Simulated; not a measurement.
What does this script print? It uses the Python package of the program (0.2.0).

The script, `cas_cuh2n.py`:
```python
"""Active-space calculation on CuH2N."""

import dft as az

GEOMETRY = """
N    -0.15760   -0.01470   -0.01840
Cu    1.60310   -0.22420    0.78630
H    -1.13240   -0.49790    0.06480
H    -0.25760    0.67650   -0.85300
"""

molecule = az.Crystal.molecule()
for line in GEOMETRY.strip().splitlines():
    symbol, *xyz = line.split()
    molecule = molecule.atom(symbol, [float(v) for v in xyz])

setup = (
    molecule.calculation()
    .basis(gaussian="def2-SVP")
    .correlation(active_electrons=2, active_orbitals=2)
)
for method in [None, "sc_nevpt2"]:
    summary = (setup if method is None else setup.correlation(method)).run().report
    space = summary["configurations"]
    state = space["states"][0]
    print(method or "casscf", f"total {summary['free_energy_ev'] / 27.211386246:.6f} Ha, active-space state {state['energy']['hartree']:.6f} Ha, mean field {summary['reference_energy_ev'] / 27.211386246:.6f} Ha")
    print("  determinants", state["n_determinants"], " natural occupations", [round(n, 3) for n in space["natural_occupations"]])
print("effectively unpaired electrons, sum of min(n, 2 - n):", round(sum(min(n, 2 - n) for n in space["natural_occupations"]), 3))
```

```console
$ python cas_cuh2n.py
casscf total -1694.234590 Ha, active-space state -1694.234590 Ha, mean field -1694.214557 Ha
  determinants 4  natural occupations [1.976, 0.024]
sc_nevpt2 total -1694.774129 Ha, active-space state -1694.234588 Ha, mean field -1694.214557 Ha
  determinants 4  natural occupations [1.976, 0.024]
effectively unpaired electrons, sum of min(n, 2 - n): 0.049
```

Reading the output:
- Total energies depend on the basis set; only differences at equal settings carry meaning.
- The geometry is a force-field or estimated start, not a minimum of this method, and the basis set is short of its limit. The active space starts as a window about the frontier orbitals and is then optimised, not chosen by chemistry.
- Finished in 3.9 s on 1 thread of Arm Neoverse V2, on a shared host, peak memory 0.16 GiB.

(Lines on the test bed's own set-up are left out of the output.)
